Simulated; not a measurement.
# Ga2SnTe2: properties of a relaxed candidate

The task, for Ga2SnTe2: compute bands, density of states and charges.

Computed with an electronic-structure code (DFT PBE, scalar-relativistic, plane waves, PAW, unless a step's input says otherwise).

2 further runs of the same task are left out: 2 that didn't finish.

## Step 1: The system as given

It takes space group P-3m1 (No. 164, trigonal). The conventional cell has a = 4.014 Å, b = 4.014 Å, c = 11.999 Å, α = 90.00°, β = 90.00°, γ = 120.00°. Ga (site symmetry 3m) has 3 Te at 2.67 Å and 1 Sn at 2.68 Å as nearest neighbours. Sn (site symmetry -3m) has 2 Ga at 2.68 Å as nearest neighbours. Around Te (site symmetry 3m) lie 3 Ga at 2.67 Å.

Structure file:

```cif
data_structure
_symmetry_space_group_name_H-M 'P 1'
_symmetry_Int_Tables_number 1
_cell_length_a 4.0138
_cell_length_b 4.0138
_cell_length_c 11.9989
_cell_angle_alpha 90.000
_cell_angle_beta 90.000
_cell_angle_gamma 120.000
_cell_volume 167.41
loop_
_atom_site_label
_atom_site_type_symbol
_atom_site_fract_x
_atom_site_fract_y
_atom_site_fract_z
_atom_site_occupancy
Ga1 Ga 0.00000 0.00000 0.27640 1
Ga2 Ga 0.00000 0.00000 0.72360 1
Sn1 Sn 0.00000 0.00000 0.50000 1
Te1 Te 0.33333 0.66667 0.16595 1
Te2 Te 0.66667 0.33333 0.83405 1
```

The cell was relaxed beforehand at this level, from a generated guess; it is a trial structure. At a tolerance of 0.05 Å it has space group P-3m1 (No. 164); it has 33.48 Å³/atom, an uncorrected energy of -0.09 eV/atom over the elements.

## Step 2: Electronic structure at the relaxed geometry

File input.yaml:

```yaml
crystal:
  lattice:
    - [4.0138391798, 0.0, 0.0]
    - [-2.0069195899, 3.4760866964, 0.0]
    - [0.0, 0.0, 11.9989070049]
  atoms:
    - { symbol: Ga, position: [0.0, 0.0, 0.2764035089] }
    - { symbol: Ga, position: [0.0, 0.0, 0.7235964911] }
    - { symbol: Sn, position: [0.0, 0.0, 0.5] }
    - { symbol: Te, position: [0.3333333333, 0.6666666667, 0.1659487308] }
    - { symbol: Te, position: [0.6666666667, 0.3333333333, 0.8340512692] }
basis:
  ecutwfc: 420
kpoints:
  mp_grid: { grid: [12, 12, 4] }
  band_path:
    path:
      - [[0.0, 0.0, 0.0], [0.5, 0.0, 0.0], [0.33333333, 0.33333333, 0.0], [0.0, 0.0, 0.0], [0.0, 0.0, 0.5], [0.5, 0.0, 0.5], [0.33333333, 0.33333333, 0.5], [0.0, 0.0, 0.5]]
      - [[0.5, 0.0, 0.5], [0.5, 0.0, 0.0]]
      - [[0.33333333, 0.33333333, 0.5], [0.33333333, 0.33333333, 0.0]]
    npoints: 14
hamiltonian:
  xc: pbe
scf:
  occupations: { method: gaussian, width: 0.1 }
  n_extra_bands: 12
output:
  forces: true
  stress: true
  eigenvalues: true
  populations: true
  dos: { projected: true, de: 0.02, nscf_kmesh: { grid: [15, 15, 5] } }
  bader: true
```

Command:

```sh
> dft run input.yaml --threads 1 --pin off --max-ram 2560MiB --backend cpu --events-out ev --progress --plain --runs-dir out
```

What it wrote:

```text
Warning: RAYON_NUM_THREADS=1 ignored (pool sized by the plan → 1); use --threads N
scf.n_extra_bands = 12 over 36 filled bands (N_el = 72.0): the run solves 48 bands
Engine: dft, x86_64-unknown-linux-gnu
Pseudopotentials: kind: paw
Pseudopotential: Ga, paw, valence charge 13, recommended cutoff 420 eV (normal), Ga.paw
Pseudopotential: Sn, paw, valence charge 14, recommended cutoff 420 eV (normal), Sn.paw
Pseudopotential: Te, paw, valence charge 16, recommended cutoff 420 eV (normal), Te.paw
Functional definition: PBE
  parameter kappa = 0.804
  parameter beta = 0.06672455060314922
  exchange = pbe_x(kappa = kappa, mu = beta*pi^2/3)
  correlation = pbe_c(beta = beta)
Crystal: 5 atoms, lattice volume = 167.414 Å³
Basis set: ecut = 420 eV, 3293 PW (Γ), exchange–correlation on 54×54×162 points (8 copies of the dense FFT grid, shifted against one another)
Bands: 48, of which v1, the nominal top of the filled ones, is band 36 counted from 1 (35 counted from 0)
Symmetry: 12 space group operations
Space group: P-3m1 (ITA 164), of the structure as read, at distance tolerance 5.5e-5 Å
k-points: 69 of 576
Non-local potential: Ga, projectors of the file, l = 0: 2, l = 1: 2, l = 2: 3, l = 3: 1
Non-local potential: Sn, projectors of the file, l = 0: 2, l = 1: 2, l = 2: 2, l = 3: 2
Non-local potential: Te, projectors of the file, l = 0: 2, l = 1: 2, l = 2: 2, l = 3: 2
PAW form: soft (Blöchl's): semilocal exchange-correlation on the pseudo side does not see the compensation charge
PAW one-centre angular grid: Ga, 590 points (default); XC on 64 Gauss nodes
PAW one-centre angular grid: Sn, 590 points (default); XC on 64 Gauss nodes
PAW one-centre angular grid: Te, 590 points (default); XC on 64 Gauss nodes
Initial density: superposition of atomic densities (neutral atoms: chi_scale 0, normalization atom), corrected by the library's trained network
Initial wavefunctions: pseudopotential atomic-orbital guess
Functional: x = pbe(κ = 0.804, μ = 0.2195149727645171), c = pbe(β = 0.06672455060314922)
SCF iter   1: F=—  HF=-27550.638818 eV  |F-HF|=—  |Δ(HF+E_count)|=         —  Δρ=2.77e-3  dr2=1.68e-1  ethr=1.77e-3  ⟨swp⟩=7.4  Hψ=14253  notcnv=0  defer=76
preconditioner: auto → LDOS  [metal: Δε(μ)=0.024 eV  Ē_g=14.141 eV  σ=0.100 eV  W_gap=0.14  n_scr=38 (ndim 8)  ℏωp=18.6 eV  f_vac=0.087  D(μ)=1.47/eV (n_scr^D=4)  β→1.0]
SCF iter   2: F=—  HF=-27550.623078 eV  |F-HF|=—  |Δ(HF+E_count)|=   1.57e-2  Δρ=1.95e-3  dr2=2.52e-2  ethr=2.33e-4  ⟨swp⟩=1.9  Hψ=4084  notcnv=0  defer=329
SCF iter   3: F=—  HF=-27550.619633 eV  |F-HF|=—  |Δ(HF+E_count)|=   3.45e-3  Δρ=7.29e-4  dr2=1.64e-3  ethr=3.51e-5  ⟨swp⟩=2.0  Hψ=4397  notcnv=0  defer=329
SCF iter   4: F=—  HF=-27550.618871 eV  |F-HF|=—  |Δ(HF+E_count)|=   7.63e-4  Δρ=2.03e-4  dr2=3.09e-5  ethr=2.28e-6  ⟨swp⟩=2.0  Hψ=4812  notcnv=0  defer=329
SCF iter   5: F=—  HF=-27550.618916 eV  |F-HF|=—  |Δ(HF+E_count)|=   4.54e-5  Δρ=6.85e-5  dr2=1.01e-5  ethr=4.29e-8  ⟨swp⟩=2.0  Hψ=5510  notcnv=0  defer=323
SCF iter   6: F=—  HF=-27550.618912 eV  |F-HF|=—  |Δ(HF+E_count)|=   4.26e-6  Δρ=1.55e-5  dr2=4.77e-7  ethr=1.40e-8  ⟨swp⟩=2.0  Hψ=5434  notcnv=0  defer=321
SCF iter   7: F=-27550.618912 eV  HF=-27550.618912 eV  |F-HF|=5.75e-9  |Δ(HF+E_count)|=   3.00e-7  Δρ=3.36e-6  dr2=2.50e-8  ethr=1.39e-10  ⟨swp⟩=12.1  Hψ=16731  notcnv=0
SCF 1 converged in 7 iterations: F = -27550.618912 eV  dr2 = 2.50e-8
NSCF: frozen V_eff on 129 k-points
NSCF: frozen V_eff on 119 k-points
SCF converged after 7 iterations
Free energy (F): -27550.618912 eV
Harris-Foulkes:  -27550.618912 eV  (|F-HF|=5.75e-9)
Internal energy: -27550.612716 eV  (E = F + TS)
E sigma→0 (E₀):  -27550.615814 eV
Entropy (-TS):   -0.006196 eV (-1.239 meV/atom)
Fermi energy:    6.810082 eV
--- Per-component energies (eV) ---
  E_band       = -891.880100
  E_kinetic    = 774.820026
  E_local      = -8948.346820  (includes V_loc(G=0)·N_el)
  E_nonlocal   = 195.219982
  E_hartree    = 4719.018212
  E_xc         = -766.650997
  E_vxc        = -416.457451  (∫ρ·V_xc dr)
  E_paw        = -17437.114334  (= ΣΔE_a)
  E_vpaw       = -1935.151830  (= ΣTr[D̂ρ^β])
  E_aug_tail   = -0.000658  (compensation charges beyond the density's cutoff)
  E_ewald      = -6087.558127
  E_smearing   = -0.006196  (= −TS)
  E_closure    = 0.000000  (closes the sum)
  Σ components = -27550.618912   (vs F -27550.618912, Δ=0.00e0)
--- Forces (eV/Å), atoms counted from 1 ---
  atom   1  Ga    -0.00000000     0.00000000    -0.00025290
  atom   2  Ga     0.00000000    -0.00000000     0.00025290
  atom   3  Sn     0.00000000     0.00000000     0.00000000
  atom   4  Te     0.00000000     0.00000000     0.00059492
  atom   5  Te     0.00000000    -0.00000000    -0.00059492
  max |Σ_I F_I| component: 1.08e-19 eV/Å
--- Stress (GPa, compression-positive) ---
       -0.001811      -0.000000       0.000000
        0.000000      -0.001811       0.000000
        0.000000       0.000000      -0.000649
  P = ⅓ Tr σ = -0.0014 GPa (-0.014 kbar)
--- Band table (eV; the first three rows and the last of 69) ---
  k-point 0: bands = ["-30.3568", "-30.3568", "-30.3567", "-30.3567", "-30.3263", "-30.3263", "-30.3262", "-30.3262", "-30.3168", "-30.3166", "-14.8313", "-14.8313", "-14.8257", "-14.7776", "-14.7776", "-8.5730", "-8.5730", "-8.5722", "-8.5722", "-8.5674", "-8.5605", "-8.5296", "-8.5296", "-8.5278", "-8.5278", "-5.9432", "-5.8462", "-1.6420", "0.8188", "1.9361", "5.3896", "5.7096", "5.7096", "5.7326", "5.7326", "6.8455", "8.3488", "9.3727", "9.3727", "9.4280", "10.1950", "10.1950", "11.3340", "11.3340", "12.3588", "13.0073", "13.8097", "14.0575"]
  k-point 1: bands = ["-30.3568", "-30.3568", "-30.3567", "-30.3567", "-30.3263", "-30.3263", "-30.3262", "-30.3262", "-30.3168", "-30.3166", "-14.8313", "-14.8313", "-14.8257", "-14.7776", "-14.7776", "-8.5730", "-8.5730", "-8.5722", "-8.5722", "-8.5674", "-8.5605", "-8.5296", "-8.5296", "-8.5278", "-8.5278", "-5.9382", "-5.8519", "-1.6247", "0.6619", "2.2103", "4.9517", "5.7011", "5.7011", "5.7415", "5.7415", "7.3049", "8.2696", "9.3563", "9.3563", "9.4661", "10.2298", "10.2298", "11.3153", "11.3153", "12.1525", "13.0400", "13.4943", "14.3601"]
  k-point 2: bands = ["-30.3567", "-30.3567", "-30.3567", "-30.3567", "-30.3263", "-30.3263", "-30.3262", "-30.3262", "-30.3168", "-30.3166", "-14.8313", "-14.8313", "-14.8257", "-14.7776", "-14.7776", "-8.5730", "-8.5730", "-8.5722", "-8.5722", "-8.5674", "-8.5605", "-8.5296", "-8.5296", "-8.5278", "-8.5278", "-5.9324", "-5.8583", "-1.6068", "0.5390", "2.4846", "4.5764", "5.6953", "5.6953", "5.7477", "5.7477", "7.7905", "8.0711", "9.3407", "9.3407", "9.5141", "10.2646", "10.2646", "11.2956", "11.2956", "11.9362", "12.9207", "13.6216", "14.2744"]
  k-point 68: bands = ["-30.3547", "-30.3547", "-30.3541", "-30.3541", "-30.3272", "-30.3271", "-30.3271", "-30.3270", "-30.3142", "-30.3142", "-14.8189", "-14.8189", "-14.8124", "-14.7845", "-14.7845", "-8.6414", "-8.6414", "-8.5659", "-8.5659", "-8.5471", "-8.5390", "-8.5304", "-8.5304", "-8.5285", "-8.5285", "-4.2555", "-4.2555", "-0.8399", "-0.2822", "1.1037", "2.4267", "2.4267", "4.0980", "4.1031", "4.1031", "5.8907", "5.8907", "7.2136", "9.3236", "9.3236", "9.5074", "11.1684", "11.1684", "12.7664", "13.1099", "14.0212", "14.0212", "14.4847"]
--- Löwdin populations: 5 sites ---
  site symbol       q [e]
     0     Ga     13.1802
     1     Ga     13.1802
     2     Sn     13.8981
     3     Te     15.7975
     4     Te     15.7975
  spilling = 0.002033 (of n_electrons = 72.000000)
--- Bader charges: 5 sites ---
  site symbol  charge [e]  shift [e]
     0     Ga      0.4625     0.0003
     1     Ga      0.4625     0.0003
     2     Sn     -0.0912     0.0000
     3     Te     -0.4169     0.0004
     4     Te     -0.4169     0.0004
  estimated error of the sums over rays = 4.1e-4 e
```

It took 76 s on 1 thread of Intel Xeon 6975P-C (Granite Rapids), shared host; peak memory 0.94 GiB.

By site:

| atom | Löwdin electrons | Bader charge (e) | Bader volume (Å³) |
| --- | --- | --- | --- |
| Ga1 | 13.18 | +0.46 | 20.3 |
| Ga2 | 13.18 | +0.46 | 20.3 |
| Sn3 | 13.90 | -0.09 | 41.2 |
| Te4 | 15.80 | -0.42 | 42.6 |
| Te5 | 15.80 | -0.42 | 42.6 |

From bands.tsv, the levels nearest the Fermi level at the path's corners, in eV from the Fermi level:

| point | band 34 | band 35 | band 36 | band 37 | band 38 | band 39 | band 40 | band 41 |
| --- | --- | --- | --- | --- | --- | --- | --- | --- |
| Γ | -1.08 | -1.08 | 0.04 | 1.54 | 2.56 | 2.56 | 2.62 | 3.38 |
| M | -2.52 | -2.41 | -1.52 | -0.19 | 1.32 | 1.62 | 1.66 | 3.42 |
| K | -2.75 | -2.60 | -0.81 | -0.81 | 0.06 | 2.14 | 2.14 | 3.45 |
| Γ | -1.08 | -1.08 | 0.04 | 1.54 | 2.56 | 2.56 | 2.62 | 3.38 |
| A | -1.06 | -1.06 | 0.98 | 1.26 | 2.53 | 2.53 | 2.70 | 3.45 |
| L | -2.49 | -2.44 | -1.33 | -0.39 | 1.47 | 1.69 | 1.76 | 2.53 |
| H | -2.71 | -2.71 | -0.92 | -0.92 | 0.40 | 2.51 | 2.51 | 2.70 |
| A | -1.06 | -1.06 | 0.98 | 1.26 | 2.53 | 2.53 | 2.70 | 3.45 |
| L | -2.49 | -2.44 | -1.33 | -0.39 | 1.47 | 1.69 | 1.76 | 2.53 |
| M | -2.52 | -2.41 | -1.52 | -0.19 | 1.32 | 1.62 | 1.66 | 3.42 |
| H | -2.71 | -2.71 | -0.92 | -0.92 | 0.40 | 2.51 | 2.51 | 2.70 |
| K | -2.75 | -2.60 | -0.81 | -0.81 | 0.06 | 2.14 | 2.14 | 3.45 |

Counts of states by energy window (eV from the Fermi level), total and by projection:

```
from  to  total  Ga 4s  Ga 4p  Sn 5s  Sn 5p  Te 5p
  -8  -7   2.00   0.70   0.16   0.69   0.07   0.31
  -7  -6   1.53   0.68   0.08   0.01   0.18   0.42
  -6  -5   1.55   0.28   0.30   0.37   0.03   0.50
  -5  -4   0.88   0.15   0.14   0.08   0.01   0.43
  -4  -3   3.46   0.10   0.94   0.06   0.18   2.09
  -3  -2   4.15   0.08   0.97   0.03   0.36   2.59
  -2  -1   3.04   0.04   0.40   0.01   0.98   1.55
  -1   0   0.95   0.11   0.07   0.03   0.53   0.18
   0   1   2.13   0.48   0.20   0.17   0.57   0.63
   1   2   2.51   0.28   0.58   0.07   0.86   0.50
   2   3   3.50   0.25   1.36   0.04   0.56   0.75
   3   4   3.36   0.12   1.60   0.05   0.22   0.59
   4   5   3.78   0.05   1.81   0.06   0.35   0.55
   5   6   3.21   0.04   0.64   0.02   0.19   0.21
```

A further 54 or so states lie below the table's range.

## Step 3: What came out

| quantity | value |
| --- | --- |
| gap | none (metal) |
| states at the Fermi level | 2.06 per eV per cell |
| Bader charges | Ga +0.46, Sn -0.09, Te -0.42 e |

In words: There is no gap at this level. Of the projected weight within 0.25 eV of the Fermi level, the largest part is Sn 5p (32 %) and Te 5p (28 %). Charge transfer between the atoms is moderate (Bader charges up to 0.5 e). Spin-orbit coupling is left out, which matters for the bands of Te.
